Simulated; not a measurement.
# CuI3 (ReO3 type): one cell, many starting occupations, part 4 of 4

Task: map the metastable states of CuI3 (ReO3 type) by varying the start. Cell and atoms stay fixed. The start comes from a prototype table, not from a measured structure.

DFT PBE+U (U_eff = 2 eV on Cu d, around-mean-field double counting), plane waves, PAW.

## Step 7: From atoms, default search

File input.yaml:

```yaml
crystal:
  lattice:
    - [5.51629245, 0.0, 0.0]
    - [0.0, 5.51629245, 0.0]
    - [0.0, 0.0, 5.51629245]
  atoms:
    - { symbol: Cu, position: [0.0, 0.0, 0.0], spin: 2.0 }
    - { symbol: I, position: [0.5, 0.0, 0.0] }
    - { symbol: I, position: [0.0, 0.0, 0.5] }
    - { symbol: I, position: [0.0, 0.5, 0.0] }
basis:
  ecutwfc: 420
  ecutrho_ratio: 4
kpoints:
  mp_grid: { grid: [4, 4, 4] }
hamiltonian:
  xc: pbe
  hubbard: { sites: [{ site: 0, l: d, u_eff: 2.0 }], double_counting: amf }
scf:
  occupations: { method: gaussian, width: 0.05 }
output:
  forces: true
  stress: true
  eigenvalues: true
  populations: true
  hubbard: { sites: [{ site: 0, l: d }] }
  write_density: true
  write_potential: true
  elf: true
  volumetric_format: npy
magnetization:
  spin_polarized: true
```

Launch:

```
dft run input.yaml --threads 2 --pin off --max-ram 3072MiB --backend cpu --events-out ev --progress --plain --runs-dir out
```

Log, shortened:

```text
Warning: RAYON_NUM_THREADS=2 ignored (pool sized by the plan → 2); use --threads N
Cu: projections on atomic orbitals take those of the free atom [Ne] 3s2 3p6 3d10 4s1, of charge +0.00 (hamiltonian.pseudopotentials.projection_atoms); the dataset's partial waves leave at most 2.0e-6 of an orbital's norm unspanned inside its sphere
I: projections on atomic orbitals take those of the free atom [Kr] 4d10 5s2 5p5, of charge +0.00 (hamiltonian.pseudopotentials.projection_atoms); the dataset's partial waves leave at most 9.4e-6 of an orbital's norm unspanned inside its sphere
[...]
Pseudopotentials: kind: paw
[...]
WARN: The input density's exchange-correlation potential varies sharply where the density is thin. Do not read a vacuum level from v_tot or v_xc, or from such a field of the output density. On a cell that repeats whose density bears no net charge and no dipole along the vacuum's axis use [...]
     0     Cu     18.3522     0.1655
     1      I     17.1463     0.2543
     2      I     17.1463     0.2543
     3      I     17.1463     0.2543
  spilling = 0.002987 (of n_electrons = 70.000000)
--- Occupation matrices: 1 shell (run DFT+U table (all-electron-ortho-atomic); ε = 4.02e-4) ---
  Cu0 d_3D: site group Oh (m-3m)
  Cu0 d_3D up     Tr n = 4.9162  λ = 0.960 0.960 0.999 0.999 0.999  [2× z2 0.50 (Eg 1.00) Eg(1.00) | 3× xz 0.33 (T2g 1.00) T2g(1.00)]
  Cu0 d_3D dn     Tr n = 4.7476  λ = 0.877 0.877 0.998 0.998 0.998  [2× z2 0.50 (Eg 1.00) Eg(1.00) | 3× xz 0.33 (T2g 1.00) T2g(1.00)]
  Tr n, λ and their labels are of the run-group-symmetrised matrices; stabiliser: 48 of 96 elements of G0×{1,Θ} (closed), max defect 3.5e-15 at τ = 8.5e-5
```

Run time: 9.8 s. Hardware: 2 threads of Arm Neoverse V2, shared host; peak memory 0.52 GiB.

End state: no gap, pressure -0.6 GPa, moments in spheres Cu 0.21; I 0.15 μB, largest force component 0.00 eV/Å, 48 symmetry operations imposed.

The shells' filling, with natural orbitals sorted by occupation:

| shell | channel | electrons | over 0.8 | 0.2 to 0.8 | under 0.2 |
| --- | --- | --- | --- | --- | --- |
| Cu 3d (atom 1) | up | 4.92 | 5 | 0 | 0 |
| Cu 3d (atom 1) | down | 4.75 | 5 | 0 | 0 |

Density in a lattice plane of the grid's cell (edges 5.52 and 5.52 Å, at 0.000 of the third edge), which holds Cu and I.

Values in e/Å³, 12 rows by 12 columns:
```
12.63  3.34  0.34  0.24  0.63  3.16  8.67  3.16  0.63  0.24  0.34  3.34
 0.61  0.34  0.15  0.13  0.29  0.63  0.89  0.63  0.29  0.13  0.15  0.34
 0.34  0.24  0.13  0.08  0.10  0.17  0.23  0.17  0.10  0.08  0.13  0.24
 0.88  0.63  0.29  0.10  0.05  0.05  0.05  0.05  0.05  0.10  0.29  0.63
 8.60  3.16  0.63  0.17  0.05  0.02  0.01  0.02  0.05  0.17  0.63  3.16
19.05  8.67  0.89  0.23  0.05  0.01  0.00  0.01  0.05  0.23  0.89  8.67
 8.60  3.16  0.63  0.17  0.05  0.02  0.01  0.02  0.05  0.17  0.63  3.16
 0.88  0.63  0.29  0.10  0.05  0.05  0.05  0.05  0.05  0.10  0.29  0.63
 0.34  0.24  0.13  0.08  0.10  0.17  0.23  0.17  0.10  0.08  0.13  0.24
 0.61  0.34  0.15  0.13  0.29  0.63  0.89  0.63  0.29  0.13  0.15  0.34
12.63  3.34  0.34  0.24  0.63  3.16  8.67  3.16  0.63  0.24  0.34  3.34
70.19 12.63  0.61  0.34  0.88  8.60 19.05  8.60  0.88  0.34  0.61 12.63
```
Columns run along the first of these edges and rows up along the second, over one cell in 12 and 12 even steps from the bottom left corner. Atoms in the plane (fractional): Cu at (0.00, 0.00), I at (0.50, 0.00), I at (0.00, 0.50).

ELF in the same plane.

Ten even steps from ' ' (0.00) to '@' (0.92):
```
##**--::..::==****++==::::::==++****==::..::--**
--::::....::==******++======++******==::....::::
............--++######******######++--..........
::::..........--**####%%%%%%####**--..........::
++++==--::......--++##%%%%%%##++--......::--==++
********++--..  ..::==******==::..  ..--++******
********##**==..    ..::::::..    ..==**##******
====++**######==..              ..==######**++==
::::==**##%%%%**--              --**%%%%##**==::
%%::--++##%%%%##==..          ..==##%%%%##++--::
::::==**##%%%%**--              --**%%%%##**==::
====++**######==..              ..==######**++==
********##**==..    ..::::::..    ..==**##******
********++--..  ..::==******==::..  ..--++******
++++==--::......--++##%%%%%%##++--......::--==++
::::..........--**####%%%%%%####**--..........::
............--++######******######++--..........
--::::....::==******++======++******==::....::::
##**--::..::==****++==::::::==++****==::..::--**
@@%%==::..::++****++--::%%::--++****++::..::==%%
```
Columns run along the first of these edges and rows up along the second, over one cell in 24 and 20 even steps from the bottom left corner. Atoms in the plane (fractional): Cu at (0.00, 0.00), I at (0.50, 0.00), I at (0.00, 0.50).

Both are smooth fields of the valence electrons: close to the nuclei they are not physical.

Spin density (up less down) in a lattice plane of the grid's cell (edges 5.52 and 5.52 Å, at 0.000 of the third edge), which holds Cu and I.

Values in e/Å³, 12 rows by 12 columns:
```
0.20 0.03 0.00 0.01 0.03 0.02 0.01 0.02 0.03 0.01 0.00 0.03
0.02 0.00 0.00 0.00 0.01 0.02 0.02 0.02 0.01 0.00 0.00 0.00
0.01 0.01 0.00 0.00 0.00 0.01 0.01 0.01 0.00 0.00 0.00 0.01
0.03 0.03 0.01 0.00 0.00 0.00 0.00 0.00 0.00 0.00 0.01 0.03
0.02 0.02 0.02 0.01 0.00 0.00 0.00 0.00 0.00 0.01 0.02 0.02
0.02 0.01 0.02 0.01 0.00 0.00 0.00 0.00 0.00 0.01 0.02 0.01
0.02 0.02 0.02 0.01 0.00 0.00 0.00 0.00 0.00 0.01 0.02 0.02
0.03 0.03 0.01 0.00 0.00 0.00 0.00 0.00 0.00 0.00 0.01 0.03
0.01 0.01 0.00 0.00 0.00 0.01 0.01 0.01 0.00 0.00 0.00 0.01
0.02 0.00 0.00 0.00 0.01 0.02 0.02 0.02 0.01 0.00 0.00 0.00
0.20 0.03 0.00 0.01 0.03 0.02 0.01 0.02 0.03 0.01 0.00 0.03
0.91 0.20 0.02 0.01 0.03 0.02 0.02 0.02 0.03 0.01 0.02 0.20
```
Columns run along the first of these edges and rows up along the second, over one cell in 12 and 12 even steps from the bottom left corner. Atoms in the plane (fractional): Cu at (0.00, 0.00), I at (0.50, 0.00), I at (0.00, 0.50).

The highest ELF values outside the cores: 0.81 beside I, off the lines to its neighbours, 1.4 Å from I.

## Step 8: The states in order of energy

What follows sums up all 4 parts.

Energies count from the lowest free state and have the smearing extrapolated to zero.

| start | energy (meV/atom) | gap (eV) | pressure (GPa) | largest moment (μB) | SCF cycles | time |
| --- | --- | --- | --- | --- | --- | --- |
| random orbitals: fully mixed, first filling | 0.0 | metal | -0.6 | 0.21 | 29 | 48 s |
| random orbitals: single harmonics, first filling | 0.0 | metal | -0.6 | 0.21 | 27 | 13 s |
| random orbitals: drawn by pairs, first filling | 0.0 | metal | -0.6 | 0.21 | 40 | 49 s |
| from atoms, default search | 0.0 | metal | -0.6 | 0.21 | 17 | 9.8 s |
| from atoms, symmetry kept, no search | 0.0 | metal | -0.6 | 0.21 | 17 | 8.6 s |
| natural orbitals of the symmetric run, filled by rank | 0.0 | metal | -0.6 | 0.21 | 29 | 14 s |

The 6 free runs end within about 1 meV/atom of each other. The run with the program's default settings reaches the lowest one found. Around-mean-field double counting penalises high spin, so low-spin or metallic winners can come from that choice. The lowest state found need not be the ground state, and the geometry wasn't relaxed for any of them.
